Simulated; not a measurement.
# Al, 4 atoms: a relaxation on a GPU

Aim: the relaxed geometry of Al in a cell of 4 atoms, and what it costs in time.

Computed with the unnamed code early development (run time, cell relaxation, PBE, PAW, unless a step's input says otherwise).

## 1. The starting structure

The structure is cubic, space group Fm-3m (No. 225). Conventional cell: a = 4.171 Å, b = 4.171 Å, c = 4.171 Å, α = 90.00°, β = 90.00°, γ = 90.00°. Al (site symmetry m-3m) has 12 Al at 2.95 Å as nearest neighbours.

As a file:

```
Al
1.0
     4.17150    0.00000    0.00000
     0.00000    4.17150    0.00000
     0.00000    0.00000    4.17150
Al
4
Direct
  0.00000 0.00000 0.00000
  0.00000 0.50000 0.50000
  0.50000 0.00000 0.50000
  0.50000 0.50000 0.00000
```

## 2. Running it

input.yaml

```yaml
crystal:
  lattice:
    - [4.1715, 0.0, 0.0]
    - [0.0, 4.1715, 0.0]
    - [0.0, 0.0, 4.1715]
  atoms:
    - { symbol: Al, position: [0, 0, 0] }
    - { symbol: Al, position: [0, 0.5, 0.5] }
    - { symbol: Al, position: [0.5, 0, 0.5] }
    - { symbol: Al, position: [0.5, 0.5, 0] }
kpoints:
  mp_grid: { grid: [6, 6, 6] }
hamiltonian:
  xc: pbe
  pseudopotentials: { kind: paw, source: jth }
magnetization:
  spin_polarized: false
scf:
  occupations: { method: cold, width: "0.27 eV" }
output:
  forces: true
  stress: true
relax:
  max_steps: 20
  cell: {}
```

Run with:

```
> dft run input --backend cuda --devices 1 --threads 11 --events-out ev
```

The run wrote its events to ev, one JSON record a line, each with the seconds since the start. This is an excerpt: events on set-up of hardware, phases and memory, routine notices, empty fields, the tables of k points, levels and occupations and some bookkeeping fields are left out, and numbers are rounded. Long arrays show their count and first entries.

ev:

```text
{"event":"deck_notice","wall_s":0.038,"data":{"kind":"radial_quadrature_taken","severity":"warning","detail":"<dir> the record of this Al dataset says that its tables were carried onto another mesh than they were made on, its own checks prove no rule for summing them, and Gregory's rule is taken, under which a leading mesh point left out moves its sums only by what lay on the interval it spanned. That does not make them correct, and they differ from Quantum ESPRESSO's on this file; a re-export a fraction of a mesh step off c [...]"}}
{"event":"step_started","wall_s":0.038,"data":{"kind":"relax"}}
{"event":"scf_started","wall_s":0.251,"data":{"index":0,"role":"production"}}
{"event":"setup","wall_s":0.273,"data":{"n_atoms":4,"n_el":12.0,"n_k":20,"n_k_mesh":216,"folded_by_time_reversal":false,"n_antiunitary_ops":0,"initial_density":"atomic_superposition","n_pw_gamma":2205,"n_alloc":1,"k_batch":20,"species":[{"symbol":"Al","nonlocal_form":{"tabulated_projectors":{"radial_projectors":[{"l":0,"count":2},{"l":1,"count":2}]}}}],"paw_one_centre_angular_grids":[{"symbol":"Al","lebedev_points":302}],"projector_cells":{"n_cells":1,"n_pools":1,"resident_cells":1,"residency":"resident"},"max_iter":100,"dr2_threshold_ev":4e-11,"energy_gate_ev":0.0001,"density_gate_e_per_ang3":0.0001,"memory":{"phase":"scf loop","residency_gib":1.235482,"carriers":[{"label":"plane-wave basis","size_gib":0.004348,"class":"derived"},{"label":"ion tables","size_gib":0.01607,"class":"derived"},{"label":"hartree kernel","size_gib":0.0003476,"class":"der [...]
{"event":"scf_iter","wall_s":0.487,"data":{"iter":1,"output_side_evaluated":false,"harris_foulkes_ev":-2149.80973,"e_count_term_ev":0.0,"delta":0.02002,"dr2_ev":0.298629,"dr2_onsite_ev":0.03642,"dr2_onsite_gated":true,"dr2_pauli_tau_gated":false,"ethr_ev":0.002573,"mixer_reset":false,"diag":{"n_sweeps_mean":3.45,"n_hpsi":1518,"n_hpsi_hi":1518,"max_res_ev":0.18635,"ethr_eff_ev":0.002573,"notcnv":0,"deferred":0,"dependent":0,"truncated":0,"double_width_solves":0,"n_k_pools":1,"n_density_pools":1,"spin_down_copied":false},"msr1":{"sigma":0.5,"beta_p":1.0},"discarded_pass":{"ethr_ev":0.1,"density_residual_energy_ev":0.308759}}}
{"event":"scf_iter","wall_s":0.516,"data":{"iter":2,"output_side_evaluated":false,"harris_foulkes_ev":-2149.758064,"e_count_term_ev":0.0,"abs_delta_harris_foulkes_plus_count_term_ev":0.05167,"abs_delta_electron_count_residual_priced_ev":0.0,"delta":0.00952,"dr2_ev":0.06675,"dr2_onsite_ev":0.008582,"dr2_onsite_gated":true,"dr2_pauli_tau_gated":false,"band_drift_ev":0.03597,"ethr_ev":0.002489,"mixer_reset":false,"diag":{"n_sweeps_mean":2.0,"n_hpsi":329,"n_hpsi_hi":329,"max_res_ev":0.203412,"ethr_eff_ev":0.002489,"notcnv":0,"deferred":0,"dependent":0,"truncated":0,"double_width_solves":0,"n_k_pools":1,"n_density_pools":1,"spin_down_copied":false},"realised_step":{"norm":2241.331054,"residual_ratio":0.474178},"msr1":{"solve":{"alpha":1.053835,"effective_rank":1.0,"pred_reduction":0.0771,"tr_active":false,"ritz":{"n_memories":1,"values":[{"re":1.052426, [...]
{"event":"scf_iter","wall_s":0.592,"data":{"iter":3,"output_side_evaluated":false,"harris_foulkes_ev":-2149.743193,"e_count_term_ev":0.0,"abs_delta_harris_foulkes_plus_count_term_ev":0.01487,"abs_delta_electron_count_residual_priced_ev":0.0,"delta":0.0001622,"dr2_ev":2.016e-05,"dr2_onsite_ev":4.413e-06,"dr2_onsite_gated":true,"dr2_pauli_tau_gated":false,"band_drift_ev":0.0246,"ethr_ev":1.545e-07,"mixer_reset":false,"diag":{"n_sweeps_mean":4.3,"n_hpsi":897,"n_hpsi_hi":897,"max_res_ev":0.640295,"ethr_eff_ev":1.545e-07,"notcnv":0,"deferred":0,"dependent":0,"truncated":0,"double_width_solves":0,"n_k_pools":1,"n_density_pools":1,"spin_down_copied":false},"realised_step":{"norm":2020.849411,"residual_ratio":0.01806},"period2_ratio":1.993454,"msr1":{"solve":{"alpha":1.053434,"effective_rank":0.797537,"pred_reduction":0.431202,"tr_active":false,"ritz":{"n_ [...]
{"event":"scf_iter","wall_s":0.629,"data":{"iter":4,"output_side_evaluated":false,"harris_foulkes_ev":-2149.743133,"e_count_term_ev":0.0,"abs_delta_harris_foulkes_plus_count_term_ev":6.042e-05,"abs_delta_electron_count_residual_priced_ev":0.0,"delta":1.944e-05,"dr2_ev":2.41e-07,"dr2_onsite_ev":5.144e-08,"dr2_onsite_gated":true,"dr2_pauli_tau_gated":false,"band_drift_ev":0.0009409,"ethr_ev":1.545e-07,"mixer_reset":false,"diag":{"n_sweeps_mean":2.2,"n_hpsi":337,"n_hpsi_hi":337,"max_res_ev":0.22474,"ethr_eff_ev":1.545e-07,"notcnv":0,"deferred":0,"dependent":0,"truncated":0,"double_width_solves":0,"n_k_pools":1,"n_density_pools":1,"spin_down_copied":false},"realised_step":{"norm":34.490084,"residual_ratio":0.1091},"period2_ratio":0.995729,"msr1":{"solve":{"alpha":1.059539,"effective_rank":0.667024,"pred_reduction":0.147367,"tr_active":false,"ritz":{"n_ [...]
{"event":"scf_iter","wall_s":0.671,"data":{"iter":5,"output_side_evaluated":false,"harris_foulkes_ev":-2149.743133,"e_count_term_ev":0.0,"abs_delta_harris_foulkes_plus_count_term_ev":3.727e-08,"abs_delta_electron_count_residual_priced_ev":0.0,"delta":5.699e-07,"dr2_ev":5.832e-11,"dr2_onsite_ev":9.79e-11,"dr2_onsite_gated":true,"dr2_pauli_tau_gated":false,"band_drift_ev":1.756e-05,"ethr_ev":2.008e-09,"mixer_reset":false,"diag":{"n_sweeps_mean":3.15,"n_hpsi":419,"n_hpsi_hi":419,"max_res_ev":0.225042,"ethr_eff_ev":2.008e-09,"notcnv":0,"deferred":0,"dependent":0,"truncated":0,"double_width_solves":0,"n_k_pools":1,"n_density_pools":1,"spin_down_copied":false},"realised_step":{"norm":4.194951,"residual_ratio":0.02311},"period2_ratio":1.104848,"msr1":{"solve":{"alpha":1.0286,"effective_rank":0.749324,"pred_reduction":0.727847,"tr_active":false,"ritz":{"n_ [...]
{"event":"scf_iter","wall_s":0.926,"data":{"iter":6,"free_energy_ev":-2149.743133,"output_side_evaluated":true,"harris_foulkes_ev":-2149.743133,"e_count_term_ev":0.0,"abs_delta_harris_foulkes_plus_count_term_ev":6.253e-10,"abs_delta_electron_count_residual_priced_ev":0.0,"delta":5.446e-08,"dr2_ev":7.059e-13,"dr2_onsite_ev":1.619e-13,"dr2_onsite_gated":true,"dr2_pauli_tau_gated":false,"band_drift_ev":2.034e-06,"ethr_ev":1e-12,"mixer_reset":false,"diag":{"n_sweeps_mean":4.6,"n_hpsi":563,"n_hpsi_hi":563,"max_res_ev":3.684104,"ethr_eff_ev":1e-12,"notcnv":0,"deferred":0,"dependent":0,"truncated":0,"double_width_solves":0,"n_k_pools":1,"n_density_pools":1,"spin_down_copied":false}}}
{"event":"scf_done","wall_s":0.927,"data":{"n_iterations":6,"n_hpsi":4941,"n_hpsi_bands":0,"free_energy_ev":-2149.743133,"lagrangian_ev":-2149.743133,"components":{"e_band":33.656262,"e_kinetic":84.73972,"e_local":14.845704,"e_nonlocal":60.046298,"e_hartree":0.422234,"e_xc":-114.028488,"e_vxc":-116.807357,"e_exx":0.0,"e_hubbard":0.0,"e_vhub":0.0,"e_paw":-1910.903603,"e_vpaw":-10.012596,"e_augmentation_tail":2.662e-05,"e_vtau":0.0,"e_constraint_dc":0.0,"e_ewald":-284.87762,"e_disp":0.0,"e_smearing":0.0126,"e_veff_alias":0.0,"e_penalty":0.0},"n_electrons":12.0,"fermi_energy_ev":6.838724,"magnetization_mub":0.0,"absolute_magnetization_mub":0.0,"n_hpsi_outside_levels":157,"missing_band_search":"none_missing","greatest_one_centre_occupation":{"electrons":0.207452,"limit":2.0,"site":3,"element":"Al","l":0},"post_processed":false,"stopped_at_budget":false [...]
{"event":"relax_step","wall_s":0.930,"data":{"step":1,"lagrangian_ev":-2149.743133,"delta_lagrangian_ev":0.0,"allowed_force_max_ev_ang":0.0,"max_displacement_ang":0.0,"n_scf":6,"n_hpsi":4941,"n_hpsi_bands":0,"accepted":true,"positions_ang":[[0.0,0.0,0.0],[0.0,2.08575,2.08575],[2.08575,0.0,2.08575],[2.08575,2.08575,0.0]],"forces_ev_ang":[[0.0,0.0,0.0],[0.0,0.0,0.0],[0.0,0.0,0.0],[0.0,0.0,0.0]],"pressure_gpa":-5.990009,"enthalpy_ev":-2149.743133,"pulay_correction_energy_ev":0.0,"pulay_correction_pressure_gpa":0.01618,"max_stress_dev_gpa":5.990009,"basis_selection":1,"cell_ang":[[4.1715,0.0,0.0],[0.0,4.1715,0.0],[0.0,0.0,4.1715]]}}
{"event":"density_extrapolation","wall_s":0.942,"data":{"scheme":"transplant","delta_rho_rms_e_ang3":0.01905,"sad_shift_rms_e_ang3":0.02598,"n_densities":0,"n_orbital_sets":0}}
{"event":"scf_started","wall_s":0.943,"data":{"index":1,"role":"production"}}
[... left out: 1 setup, 5 scf_iter, 1 scf_done ...]
{"event":"relax_step","wall_s":1.477,"data":{"step":2,"lagrangian_ev":-2149.843526,"delta_lagrangian_ev":-0.100393,"allowed_force_max_ev_ang":0.0,"max_displacement_ang":0.0,"n_scf":5,"n_hpsi":4359,"n_hpsi_bands":0,"accepted":true,"positions_ang":[[0.0,0.0,0.0],[0.0,1.99228,1.99228],[1.99228,0.0,1.99228],[1.99228,1.99228,0.0]],"forces_ev_ang":[[0.0,0.0,0.0],[0.0,0.0,0.0],[0.0,0.0,0.0],[0.0,0.0,0.0]],"pressure_gpa":3.746665,"enthalpy_ev":-2149.843526,"pulay_correction_energy_ev":0.001007,"pulay_correction_pressure_gpa":0.01848,"max_stress_dev_gpa":3.746665,"basis_selection":1,"cell_ang":[[3.984559,0.0,0.0],[0.0,3.984559,0.0],[0.0,0.0,3.984559]]}}
{"event":"density_extrapolation","wall_s":1.489,"data":{"scheme":"transplant","delta_rho_rms_e_ang3":0.02161,"sad_shift_rms_e_ang3":0.009982,"n_densities":0,"n_orbital_sets":0}}
[... left out: 1 scf_started, 1 setup, 5 scf_iter, 1 scf_done ...]
{"event":"relax_step","wall_s":1.992,"data":{"step":3,"lagrangian_ev":-2149.874419,"delta_lagrangian_ev":-0.03089,"allowed_force_max_ev_ang":0.0,"max_displacement_ang":0.0,"n_scf":5,"n_hpsi":4236,"n_hpsi_bands":0,"accepted":true,"positions_ang":[[0.0,0.0,0.0],[0.0,2.026241,2.026241],[2.026241,0.0,2.026241],[2.026241,2.026241,0.0]],"forces_ev_ang":[[0.0,0.0,0.0],[0.0,0.0,0.0],[0.0,0.0,0.0],[0.0,0.0,0.0]],"pressure_gpa":-0.518013,"enthalpy_ev":-2149.874419,"pulay_correction_energy_ev":0.0006362,"pulay_correction_pressure_gpa":0.01762,"max_stress_dev_gpa":0.518013,"basis_selection":1,"cell_ang":[[4.052481,0.0,0.0],[0.0,4.052481,0.0],[0.0,0.0,4.052481]]}}
{"event":"density_extrapolation","wall_s":2.004,"data":{"scheme":"transplant","delta_rho_rms_e_ang3":0.02059,"sad_shift_rms_e_ang3":0.001213,"n_densities":0,"n_orbital_sets":0}}
[... left out: 1 scf_started, 1 setup, 4 scf_iter, 1 scf_done ...]
{"event":"relax_step","wall_s":2.450,"data":{"step":4,"lagrangian_ev":-2149.87519,"delta_lagrangian_ev":-0.0007715,"allowed_force_max_ev_ang":0.0,"max_displacement_ang":0.0,"n_scf":4,"n_hpsi":3520,"n_hpsi_bands":0,"accepted":true,"positions_ang":[[0.0,0.0,0.0],[0.0,2.021991,2.021991],[2.021991,0.0,2.021991],[2.021991,2.021991,0.0]],"forces_ev_ang":[[0.0,0.0,0.0],[0.0,0.0,0.0],[0.0,0.0,0.0],[0.0,0.0,0.0]],"pressure_gpa":-0.03568,"enthalpy_ev":-2149.87519,"pulay_correction_energy_ev":0.0006823,"pulay_correction_pressure_gpa":0.01772,"max_stress_dev_gpa":0.03568,"basis_selection":1,"cell_ang":[[4.043983,0.0,0.0],[0.0,4.043983,0.0],[0.0,0.0,4.043983]]}}
{"event":"scf_started","wall_s":2.462,"data":{"index":4,"role":"production"}}
[... left out: 1 setup, 3 scf_iter, 1 notice ...]
{"event":"scf_done","wall_s":3.011,"data":{"n_iterations":3,"n_hpsi":4382,"n_hpsi_bands":0,"free_energy_ev":-2149.874629,"lagrangian_ev":-2149.874629,"components":{"e_band":41.864365,"e_kinetic":89.882138,"e_local":19.935623,"e_nonlocal":61.64865,"e_hartree":0.443996,"e_xc":-116.501904,"e_vxc":-120.003545,"e_exx":0.0,"e_hubbard":0.0,"e_vhub":0.0,"e_paw":-1911.419661,"e_vpaw":-10.48652,"e_augmentation_tail":2.477e-05,"e_vtau":0.0,"e_constraint_dc":0.0,"e_ewald":-293.860546,"e_disp":0.0,"e_smearing":-0.002947,"e_veff_alias":0.0,"e_penalty":0.0},"n_electrons":12.0,"fermi_energy_ev":7.792733,"magnetization_mub":0.0,"absolute_magnetization_mub":0.0,"n_hpsi_outside_levels":152,"missing_band_search":"none_missing","greatest_one_centre_occupation":{"electrons":0.204249,"limit":2.0,"site":3,"element":"Al","l":0},"post_processed":false,"stopped_at_budget":fa [...]
{"event":"relax_step","wall_s":3.014,"data":{"step":5,"lagrangian_ev":-2149.874629,"delta_lagrangian_ev":0.0005617,"allowed_force_max_ev_ang":0.0,"max_displacement_ang":0.0,"n_scf":3,"n_hpsi":4382,"n_hpsi_bands":0,"accepted":true,"positions_ang":[[0.0,0.0,0.0],[0.0,2.021991,2.021991],[2.021991,0.0,2.021991],[2.021991,2.021991,0.0]],"forces_ev_ang":[[0.0,0.0,0.0],[0.0,0.0,0.0],[0.0,0.0,0.0],[0.0,0.0,0.0]],"pressure_gpa":-0.03937,"enthalpy_ev":-2149.874629,"pulay_correction_energy_ev":0.0,"pulay_correction_pressure_gpa":0.01877,"max_stress_dev_gpa":0.03937,"basis_selection":2,"cell_ang":[[4.043983,0.0,0.0],[0.0,4.043983,0.0],[0.0,0.0,4.043983]],"on_a_fresh_basis":{"stress_gpa":[[-0.03937,0.0,0.0],[0.0,-0.03937,0.0],[0.0,0.0,-0.03937]],"allowed_force_over_image_partners":false,"moments_apart":false,"pulay_correction_change":"carried"}}}
{"event":"finished","wall_s":3.017,"data":{"n_pw":2007,"n_kpoints":20,"n_symmetry_ops":192,"n_electrons":12.0,"fermi_energy_ev":7.792733,"magnetization_mub":0.0,"absolute_magnetization_mub":0.0,"n_hpsi_outside_levels":152,"missing_band_search":"none_missing","greatest_one_centre_occupation":{"electrons":0.204249,"limit":2.0,"site":3,"element":"Al","l":0},"n_iterations":3,"n_hpsi":4382,"n_hpsi_bands":0,"eigensolver":"davidson","preconditioner":"none","mixing_algorithm":"MSR1","scf_correction_max_component_ev_ang":0.0,"stress_scf_correction":{"not_covered":{"one_centre":true,"spin_polarization_response":false,"moment_direction_response":false,"hubbard_occupation_response":false}},"stress_pulay_correction":{"not_covered":{"density":false,"exchange":false}},"dielectric_reading":{"why":"fill_not_monotonic"},"following":{"outcome":"not_followed","why":"c [...]
{"event":"device_alloc_peak","wall_s":3.040,"data":{"alloc_peak_gib":[0.232834]}}
{"event":"step_finished","wall_s":3.040,"data":{"kind":"relax"}}
```

It took 3.7 s on 1 × NVIDIA GB300 Max-Q with 11 threads of Arm Neoverse V2 (Grace), shared host; peak host memory 1.5 GiB. GPU memory at its peak: 0.23 GiB.

## 3. Derived from the events

Residual in the first SCF:

(pass, log10 dr2): (1, -0.5), (2, -1.2), (3, -4.7), (4, -6.6), (5, -10.2), (6, -12.2)

The clock, by part of the run:

```tsv
stage	seconds	share (%)
start-up	0.25	8
first SCF	0.68	22
all after it	2.1	70
```

Step by step:

```tsv
step	energy change (eV)	largest force (eV/Å)	pressure (GPa)	volume (Å³)	seconds
1	0.0000	0.0000	-5.99	72.59	0.93
2	-0.1004	0.0000	3.75	63.26	1.5
3	-0.1313	0.0000	-0.52	66.55	2
4	-0.1321	0.0000	-0.04	66.13	2.5
5	-0.1315	0.0000	-0.04	66.13	3
```

## 4. What came out

| quantity | value |
| --- | --- |
| time per pass of the first SCF | 0.11 s |
| free energy | -2149.8746 eV (-537.4687 eV/atom) |
| electrons solved for | 12 |
| SCF passes in all | 23 |
| largest force | 0.000 eV/Å |
| pressure | -0.04 GPa |
| energy from the first step to the last | -32.9 meV/atom |
| wall time | 3.7 s (1 × NVIDIA GB300 Max-Q with 11 threads of Arm Neoverse V2 (Grace), shared host) |

The largest share of the engine's clock (70 %) was the work after the first SCF. Forces vanish by symmetry, so the stress drives the 5 steps: the pressure went from -5.99 to -0.04 GPa, and the volume changed by -8.9 %.
